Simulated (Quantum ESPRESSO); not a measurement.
# TiSe (Pm-3m) in Quantum ESPRESSO: notebook, part 3 of 4

Quantum ESPRESSO 7.5.

**5. Phonons, LDA, target pressure 50 GPa, at which the enthalpy is minimised**

File pw.in:

```
&CONTROL
  calculation = 'scf'
  prefix = 'pwscf'
  outdir = './tmp'
  pseudo_dir = './pseudo'
  tprnfor = .true.
  tstress = .true.
  disk_io = 'low'
/
&SYSTEM
  ibrav = 0
  nat = 2
  ntyp = 2
  ecutwfc = 45
  ecutrho = 360
  nbnd = 15
  occupations = 'smearing'
  smearing = 'mv'
  degauss = 0.01469973
/
&ELECTRONS
  conv_thr = 4d-10
  electron_maxstep = 120
  mixing_beta = 0.5
/
ATOMIC_SPECIES
Ti    47.8670 ti_lda_v1.4.uspp.F.UPF
Se    78.9710 se_lda_v1.uspp.F.UPF
CELL_PARAMETERS angstrom
   3.4034008100    0.0000000000    0.0000000000
   0.0000000000    3.4034008100    0.0000000000
   0.0000000000    0.0000000000    3.4034008100
ATOMIC_POSITIONS crystal
Ti     0.0000000000    0.0000000000    0.0000000000
Se     0.5000000000    0.5000000000    0.5000000000
K_POINTS automatic
8 8 8 0 0 0
```

File relax.in:

```
&CONTROL
  calculation = 'vc-relax'
  prefix = 'pwscf'
  outdir = './tmp'
  pseudo_dir = './pseudo'
  tprnfor = .true.
  tstress = .true.
  disk_io = 'low'
  nstep = 40
  forc_conv_thr = 0.0001
  etot_conv_thr = 1d-06
/
&SYSTEM
  ibrav = 0
  nat = 2
  ntyp = 2
  ecutwfc = 45
  ecutrho = 360
  nbnd = 15
  occupations = 'smearing'
  smearing = 'mv'
  degauss = 0.01469973
/
&ELECTRONS
  conv_thr = 4d-10
  electron_maxstep = 120
  mixing_beta = 0.5
/
&IONS
  ion_dynamics = 'bfgs'
/
&CELL
  cell_dynamics = 'bfgs'
  press = 500
  press_conv_thr = 0.2
/
ATOMIC_SPECIES
Ti    47.8670 ti_lda_v1.4.uspp.F.UPF
Se    78.9710 se_lda_v1.uspp.F.UPF
CELL_PARAMETERS angstrom
   3.4034008100    0.0000000000    0.0000000000
   0.0000000000    3.4034008100    0.0000000000
   0.0000000000    0.0000000000    3.4034008100
ATOMIC_POSITIONS crystal
Ti     0.0000000000    0.0000000000    0.0000000000
Se     0.5000000000    0.5000000000    0.5000000000
K_POINTS automatic
8 8 8 0 0 0
```

File scf2.in:

```
&CONTROL
  calculation = 'scf'
  prefix = 'pwscf'
  outdir = './tmp'
  pseudo_dir = './pseudo'
  tprnfor = .true.
  tstress = .true.
  disk_io = 'low'
/
&SYSTEM
  ibrav = 0
  nat = 2
  ntyp = 2
  ecutwfc = 45
  ecutrho = 360
  nbnd = 15
  occupations = 'smearing'
  smearing = 'mv'
  degauss = 0.01469973
/
&ELECTRONS
  conv_thr = 1d-13
  electron_maxstep = 120
  mixing_beta = 0.5
  startingpot = 'file'
  startingwfc = 'file'
/
ATOMIC_SPECIES
Ti    47.8670 ti_lda_v1.4.uspp.F.UPF
Se    78.9710 se_lda_v1.uspp.F.UPF
CELL_PARAMETERS angstrom
   2.9064949940    0.0000000000    0.0000000000
   0.0000000000    2.9064949940    0.0000000000
   0.0000000000    0.0000000000    2.9064949940
ATOMIC_POSITIONS crystal
Ti     0.0000000000    0.0000000000    0.0000000000
Se     0.5000000000    0.5000000000    0.5000000000
K_POINTS automatic
8 8 8 0 0 0
```

File ph.in:

```
phonons of TiSe
&INPUTPH
  prefix = 'pwscf'
  outdir = './tmp'
  tr2_ph = 1d-16
  fildyn = 'dyn'
  niter_ph = 60
  alpha_mix(1) = 0.4
/
0.0000000000 0.0000000000 0.0000000000
```

File dynmat.in:

```
&INPUT
  fildyn = 'dyn'
  asr = 'crystal'
  filout = 'dynmat.disp'
  fileig = 'dynmat.eig'
/
```

Potentials or basis: GBRV 1.5 LDA.

The run is started by

```bash
$ OMP_NUM_THREADS=1 pw.x -in pw.in > pw.out
$ OMP_NUM_THREADS=1 pw.x -in relax.in > relax.out
$ OMP_NUM_THREADS=1 pw.x -in scf2.in > scf2.out
$ OMP_NUM_THREADS=1 ph.x -in ph.in > ph.out
$ OMP_NUM_THREADS=1 dynmat.x -in dynmat.in > dynmat.out
```

pw.out:

```text
This program is part of the open-source Quantum ESPRESSO suite
     for quantum simulation of materials; please cite
[... 9 lines left out ...]
     --------------------
     sticks:   dense  smooth     PW     G-vecs:    dense   smooth      PW
     Sum        1201     593    185                30839    10827    1935

     Using Slab Decomposition

     bravais-lattice index     =            0
     lattice parameter (alat)  =       6.4315  a.u.
     unit-cell volume          =     266.0332 (a.u.)^3
     number of atoms/cell      =            2
     number of atomic types    =            2
     number of electrons       =        18.00
     number of Kohn-Sham states=           15
     kinetic-energy cutoff     =      45.0000  Ry
     charge density cutoff     =     360.0000  Ry
     scf convergence threshold =      4.0E-10
     mixing beta               =       0.5000
     number of iterations used =            8  plain     mixing
     Exchange-correlation= SLA  PZ   NOGX NOGC
                           (   1   1   0   0   0   0   0)

     celldm(1)=   6.431495  celldm(2)=   0.000000  celldm(3)=   0.000000
     celldm(4)=   0.000000  celldm(5)=   0.000000  celldm(6)=   0.000000

     crystal axes: (cart. coord. in units of alat)
               a(1) = (   1.000000   0.000000   0.000000 )
               a(2) = (   0.000000   1.000000   0.000000 )
               a(3) = (   0.000000   0.000000   1.000000 )

     reciprocal axes: (cart. coord. in units 2 pi/alat)
               b(1) = (  1.000000  0.000000  0.000000 )
               b(2) = (  0.000000  1.000000  0.000000 )
               b(3) = (  0.000000  0.000000  1.000000 )

     PseudoPot. # 1 for Ti read from file:
     ti_lda_v1.4.uspp.F.UPF
     Pseudo is Ultrasoft + core correction, Zval = 12.0
     Generated by new atomic code, or converted to UPF format
     Using radial grid of  851 points,  6 beta functions with:
                l(1) =   0
                l(2) =   0
                l(3) =   1
                l(4) =   1
                l(5) =   2
                l(6) =   2
     Q(r) pseudized with  6 coefficients,  rinner =    1.000   1.000   1.000
                                                       1.000   1.000

     PseudoPot. # 2 for Se read from file:
     se_lda_v1.uspp.F.UPF
     Pseudo is Ultrasoft + core correction, Zval =  6.0
     Generated by new atomic code, or converted to UPF format
     Using radial grid of  877 points,  6 beta functions with:
                l(1) =   0
                l(2) =   0
                l(3) =   1
                l(4) =   1
                l(5) =   2
                l(6) =   2
     Q(r) pseudized with  8 coefficients,  rinner =    1.300   1.300   1.300
                                                       1.300   1.300

     atomic species   valence    mass     pseudopotential
     Ti               12.00    47.86700     Ti( 1.00)
     Se                6.00    78.97100     Se( 1.00)

     48 Sym. Ops., with inversion, found

   Cartesian axes

     site n.     atom                  positions (alat units)
         1        Ti     tau(   1) = (   0.0000000   0.0000000   0.0000000  )
         2        Se     tau(   2) = (   0.5000000   0.5000000   0.5000000  )

     number of k points=    35  Marzari-Vanderbilt smearing, width (Ry)=  0.0147
                       cart. coord. in units 2pi/alat
        k(    1) = (   0.0000000   0.0000000   0.0000000), wk =   0.0039062
        k(    2) = (   0.0000000   0.0000000   0.1250000), wk =   0.0234375
        k(    3) = (   0.0000000   0.0000000   0.2500000), wk =   0.0234375
        k(    4) = (   0.0000000   0.0000000   0.3750000), wk =   0.0234375
        k(    5) = (   0.0000000   0.0000000  -0.5000000), wk =   0.0117188
        k(    6) = (   0.0000000   0.1250000   0.1250000), wk =   0.0468750
[... 27 lines left out ...]
        k(   34) = (   0.3750000  -0.5000000  -0.5000000), wk =   0.0234375
        k(   35) = (  -0.5000000  -0.5000000  -0.5000000), wk =   0.0039062

     Dense  grid:    30839 G-vectors     FFT dimensions: (  40,  40,  40)

     Smooth grid:    10827 G-vectors     FFT dimensions: (  27,  27,  27)

     Check: negative core charge=   -0.000007

     Initial potential from superposition of free atoms

     starting charge      16.9999, renormalised to      18.0000

     negative rho (up, down):  7.935E-04 0.000E+00
     Starting wfcs are   14 randomized atomic wfcs +    1 random wfcs

     Self-consistent Calculation

     iteration #  1     ecut=    45.00 Ry     beta= 0.50
     Davidson diagonalization with overlap
     ethr =  1.00E-02,  avg # of iterations =  4.2

     negative rho (up, down):  7.399E-04 0.000E+00
[... 85 lines left out ...]
     iteration # 11     ecut=    45.00 Ry     beta= 0.50
     Davidson diagonalization with overlap
     ethr =  4.15E-12,  avg # of iterations =  1.0

     negative rho (up, down):  4.880E-04 0.000E+00

     End of self-consistent calculation

          k = 0.0000 0.0000 0.0000 (  1357 PWs)   bands (ev):

   -46.6390 -23.1442 -23.1442 -23.1442  -4.3370   8.8135   8.8135   8.8135
     9.1568   9.1568  11.4163  11.4163  11.4163  11.7236  18.0682
[... 163 lines left out ...]
   -46.6224 -23.2054 -23.2054 -23.1931  -2.0466   5.2587   5.2587   5.7196
    11.2021  11.9081  11.9081  12.1703  13.0889  13.3300  14.3977

          k =-0.5000-0.5000-0.5000 (  1376 PWs)   bands (ev):

   -46.6216 -23.2039 -23.2039 -23.2039  -1.8957   5.2472   5.2472   5.2472
    12.1767  12.1767  12.7824  12.7824  13.1866  13.1866  13.1866

     the Fermi energy is    10.4728 ev

!    total energy              =    -162.52230372 Ry
     estimated scf accuracy    <          1.0E-10 Ry
     smearing contrib. (-TS)   =       0.00035474 Ry
     internal energy E=F+TS    =    -162.52265846 Ry

     The total energy is F=E-TS. E is the sum of the following terms:
     one-electron contribution =     -48.75411089 Ry
     hartree contribution      =      30.67095034 Ry
     xc contribution           =     -47.07608788 Ry
     ewald contribution        =     -97.36341003 Ry

     convergence has been achieved in  11 iterations

     negative rho (up, down):  4.880E-04 0.000E+00

     Forces acting on atoms (cartesian axes, Ry/au):

     atom    1 type  1   force =     0.00000000    0.00000000    0.00000000
     atom    2 type  2   force =     0.00000000    0.00000000    0.00000000

     Total force =     0.000000     Total SCF correction =     0.000000

     Computing stress (Cartesian axis) and pressure

     negative rho (up, down):  4.880E-04 0.000E+00
          total   stress  (Ry/bohr**3)                   (kbar)     P=     -206.11
  -0.00140108   0.00000000   0.00000000         -206.11        0.00        0.00
   0.00000000  -0.00140108   0.00000000            0.00     -206.11        0.00
   0.00000000   0.00000000  -0.00140108            0.00        0.00     -206.11

=------------------------------------------------------------------------------=
   JOB DONE.
=------------------------------------------------------------------------------=
```

It took 2.7 min on 1 thread of Arm Neoverse V2, shared host; peak memory 0.15 GiB.

What came out:

* Free energy: -2211.1723 eV
* Relaxed volume: 12.28 Å³/atom
* Relaxed cell: a = 2.906 Å, b = 2.906 Å, c = 2.906 Å, α = 90.00°, β = 90.00°, γ = 90.00°
* Space group after relaxing (to 0.05 Å): Pm-3m (No. 221)
* Pressure after relaxing: 50.0 GPa
* Band gap on the k mesh: none (metal or under the smearing width)
* Highest phonon frequency at Γ: 293 cm⁻¹

Step by step:
```csv
step,energy change (eV),largest force (eV/Å),pressure (GPa),volume (Å³)
1,0.0000,0.0000,-20.61,39.42
2,-0.4679,0.0000,24.23,26.87
3,0.7679,0.0000,79.19,22.76
4,-0.0113,0.0000,47.07,24.77
5,0.0485,0.0000,49.72,24.57
6,0.0550,0.0000,50.00,24.55
7,0.0549,0.0000,50.00,24.55
```

Final structure:
```
Ti Se
1.0
     2.90649    0.00000    0.00000
     0.00000    2.90649    0.00000
     0.00000    0.00000    2.90649
Ti Se
1 1
Direct
  0.00000 0.00000 0.00000
  0.50000 0.50000 0.50000
```

Levels at points of the mesh, in eV from the Fermi level:
| k point | band 6 | band 7 | band 8 | band 9 | band 10 | band 11 | band 12 | band 13 |
| --- | --- | --- | --- | --- | --- | --- | --- | --- |
| (0.00, 0.00, 0.00) | -2.82 | -2.82 | -1.33 | -1.33 | -1.33 | 1.92 | 1.92 | 1.92 |
| (0.00, 0.00, -0.50) | -9.75 | -3.04 | -3.04 | -1.50 | 2.22 | 3.26 | 5.74 | 5.74 |
| (0.00, -0.50, -0.50) | -7.04 | -7.04 | -2.46 | 0.20 | 0.20 | 0.85 | 2.13 | 3.46 |
| (-0.50, -0.50, -0.50) | -8.12 | -8.12 | -8.12 | 3.15 | 3.15 | 3.56 | 3.56 | 5.73 |

Phonon frequencies in cm⁻¹ (negative: imaginary):
```
              q point           frequencies
(0.000, 0.000, 0.000)  -7 -7 -7 293 293 293
```

Optical modes at Γ, degenerate ones joined:
| cm⁻¹ | components | symmetry | active in |
| --- | --- | --- | --- |
| 293 | 3 | T1u | IR |

Caveat: the mesh is thin for the phonons of a metal; the volume moved by over 15 % at a fixed basis, so the end points are rough; the cell is more than 3 GPa from zero pressure, which shifts response properties.

[end of part 3 of 4]
